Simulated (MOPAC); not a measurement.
# C2H5I (iodoethane): PM3

What is the vertical ionisation energy of C2H5I (iodoethane) at PM3? 

The calculation is run with MOPAC 23.2.5.

8 further runs of the same task are left out: 8 set aside as unsound or not needed.

## Step 1: The system as given

C2H5I has 8 atoms, charge 0, and is taken as a singlet. As SMILES, `CCI`. Geometry: optimised at PM3.

Bond lengths: C1–C2 1.491 Å, C2–I3 2.037 Å, C1–H4 1.099 Å, C1–H5 1.098 Å, C1–H6 1.098 Å, C2–H7 1.103 Å, C2–H8 1.103 Å. Some angles: C1–C2–I3 106.4°, C1–C2–H7 113.4°, C1–C2–H8 113.4°, I3–C2–H7 107.4°, I3–C2–H8 107.4°, C2–C1–H4 111.2°, C2–C1–H5 111.3°, C2–C1–H6 111.3°, H7–C2–H8 108.4°, H4–C1–H5 107.8°.

## Step 2: Vibrational wavenumbers at PM3

c2h5i.mop reads:

```
PM3 THERMO(298,398,100) FORCE THREADS=1 AUX(PRECISION=6)
C2H5I

C     -0.408581 +1     0.564679 +1    -0.240617 +1
C      0.281032 +1    -0.683643 +1     0.195272 +1
I      2.025520 +1    -0.099956 +1     1.070102 +1
H     -1.368018 +1     0.339004 +1    -0.726755 +1
H      0.203863 +1     1.130051 +1    -0.955025 +1
H     -0.612478 +1     1.226082 +1     0.611491 +1
H      0.538972 +1    -1.357010 +1    -0.639807 +1
H     -0.287624 +1    -1.260563 +1     0.944344 +1
```

Launch:

```
$ mopac c2h5i.mop
```

c2h5i.out:

```text
MOPAC v23.2.5
PM3 CALCULATION RESULTS
[...]
           Empirical Formula: C2 H5 I  =     8 atoms
      MOLECULAR POINT GROUP   :   Cs
[...]
 DIPOLE           X         Y         Z       TOTAL
 POINT-CHG.    -0.721    -1.614     0.000     1.767
 HYBRID        -0.009    -0.061    -0.000     0.061
 SUM           -0.731    -1.674     0.000     1.827
          GRADIENT NORM =   0.01185
[...]
          ZERO POINT ENERGY      40.854 KCAL/MOL
[...]
 FREQUENCY           215.46         C 1 -- H 4         +30.3% (280.6%)      0.0%
[...]
 FREQUENCY           353.58         C 1 -- C 2         +19.1% (219.7%)      0.1%
[...]
 FREQUENCY          3059.93         C 2 -- H 8         +47.6% ( 68.3%)     97.1%
[...]
 FREQUENCY          3078.07         C 1 -- H 4         +68.2% ( 85.5%)     99.2%
[...]
 FREQUENCY          3083.47         C 1 -- H 6         +48.1% ( 71.9%)     97.0%
[...]
 FREQUENCY          3175.51         C 1 -- H 5         +36.7% ( 58.4%)     97.5%
[...]
   TEMP. (K)   PARTITION FUNCTION   H.O.F.    ENTHALPY  HEAT CAPACITY ENTROPY
                                   KCAL/MOL   CAL/MOLE    CAL/K/MOL  CAL/K/MOL
 298.00  VIB.     0.2063D+01                   781.4816     6.7229     4.0612
         ROT.     0.4974D+05                   888.2803     2.9808    24.4714
         INT.     0.1026D+06                  1669.7619     9.7037    28.5327
         TRA.     0.1883D+28                  1480.4672     4.9680    41.0407
         TOT.                        2.063    3150.2291    14.6717    69.5733
 298.00  VIB.     0.2063D+01                   781.4816     6.7229     4.0612
         ROT.     0.4974D+05                   888.2803     2.9808    24.4714
[...]
           FORCE CONSTANT IN CARTESIAN COORDINATES (Millidynes/A)
    ATOM   CHEMICAL       X               Y               Z
   NUMBER   SYMBOL  FORCE CONSTANT  FORCE CONSTANT  FORCE CONSTANT
      1       C        8.917376        8.484561        8.240973
      2       C        8.162854        5.978825        7.878292
      3       I        0.909722        4.053789        0.233640
      4       H        1.226607        4.796799        0.639742
      5       H        1.277728        1.706065        3.795783
      6       H        1.277737        1.706071        3.795767
      7       H        1.362773        1.495221        3.637384
      8       H        1.362763        1.495215        3.637399
[...]
 * JOB ENDED NORMALLY *
[...]
```

It took 0.1 s on 1 thread of Arm Neoverse N1, shared host.

## Step 3: The doublet cation: a single-point energy at PM3

c2h5i.mop reads:

```
pm3 disp doublet 1scf charge=1 threads=1 aux(precision=6)
energy of C2H5I

C -0.408581 1 0.564679 1 -0.240617 1
C 0.281032 1 -0.683643 1 0.195272 1
I 2.025520 1 -0.099956 1 1.070102 1
H -1.368018 1 0.339004 1 -0.726755 1
H 0.203863 1 1.130051 1 -0.955025 1
H -0.612478 1 1.226082 1 0.611491 1
H 0.538972 1 -1.357010 1 -0.639807 1
H -0.287624 1 -1.260563 1 0.944344 1
```

Launch:

```
$ mopac c2h5i.mop
```

c2h5i.out:

```text
MOPAC v23.2.5
PM3 CALCULATION RESULTS
[...]
           Empirical Formula: C2 H5 I  =     8 atoms
      MOLECULAR POINT GROUP   :   Cs
[...]
     SCF FIELD WAS ACHIEVED
[...]
                              SUM =        213.81986 KCAL/MOL = FINAL HEAT OF FORMATION
          TOTAL ENERGY            =       -594.09471 EV
          ELECTRONIC ENERGY       =      -1561.37743 EV
          CORE-CORE REPULSION     =        967.28273 EV
          COSMO AREA              =        107.10 SQUARE ANGSTROMS
          COSMO VOLUME            =         94.88 CUBIC ANGSTROMS
          IONIZATION POTENTIAL    =         14.282646 EV
          ALPHA SOMO LUMO (EV)    =        -14.975 -6.290
          BETA  SOMO LUMO (EV)    =        -14.283 -8.966
          NO. OF ALPHA ELECTRONS  =         10
          NO. OF BETA  ELECTRONS  =          9
          MOLECULAR WEIGHT        =        155.9660         POINT GROUP:  Cs
[...]
                             CARTESIAN COORDINATES
   1    C       -0.408581000     0.564679000    -0.240617000
   2    C        0.281032000    -0.683643000     0.195272000
   3    I        2.025520000    -0.099956000     1.070102000
   4    H       -1.368018000     0.339004000    -0.726755000
   5    H        0.203863000     1.130051000    -0.955025000
   6    H       -0.612478000     1.226082000     0.611491000
   7    H        0.538972000    -1.357010000    -0.639807000
   8    H       -0.287624000    -1.260563000     0.944344000
           Empirical Formula: C2 H5 I  =     8 atoms
      MOLECULAR POINT GROUP   :   Cs
[...]
              NET ATOMIC CHARGES AND DIPOLE CONTRIBUTIONS
  ATOM NO.   TYPE          CHARGE      No. of ELECS.   s-Pop       p-Pop
    1          C          -0.134615        4.1346     1.13620     2.99841
    2          C          -0.311607        4.3116     1.24350     3.06811
    3          I           0.951773        6.0482     1.99710     4.05113
    4          H           0.107216        0.8928     0.89278
    5          H           0.067779        0.9322     0.93222
    6          H           0.064743        0.9353     0.93526
    7          H           0.127618        0.8724     0.87238
    8          H           0.127093        0.8729     0.87291
 DIPOLE           X         Y         Z       TOTAL
 POINT-CHG.     0.608    -0.044     0.303     0.681
 HYBRID        -0.162    -0.158    -0.077     0.239
 SUM            0.446    -0.202     0.226     0.539
[...]
                    (S**2)  =    0.762191
[...]
 * JOB ENDED NORMALLY *
[...]
```

Wall time 0.06 s (1 thread of Arm Neoverse N1, shared host).

## Step 4: Summary of results

Level: PM3.

| quantity | value |
| --- | --- |
| run 2, PM3: heat of formation | 2.1 kcal/mol |
| run 2, PM3: lowest harmonic wavenumber | 215 cm⁻¹ |
| run 2, PM3: highest harmonic wavenumber | 3176 cm⁻¹ |
| run 2, PM3: zero-point energy | 170.9 kJ/mol |
| doublet cation: total energy | -21.83258 Eh |
| doublet cation: HOMO energy (over α and β) | -14.28 eV |
| doublet cation: LUMO energy (over α and β) | -8.97 eV |
| doublet cation: heat of formation | 213.8 kcal/mol |
| doublet cation: ⟨S²⟩ | 0.762 |
| vertical ionisation energy (to the doublet cation) | 9.183 eV |

**Reading.** The vertical ionisation energy comes to 9.18 eV (212 kcal/mol). All 18 modes (run 2, PM3) are real, so the shape is a minimum at this level.
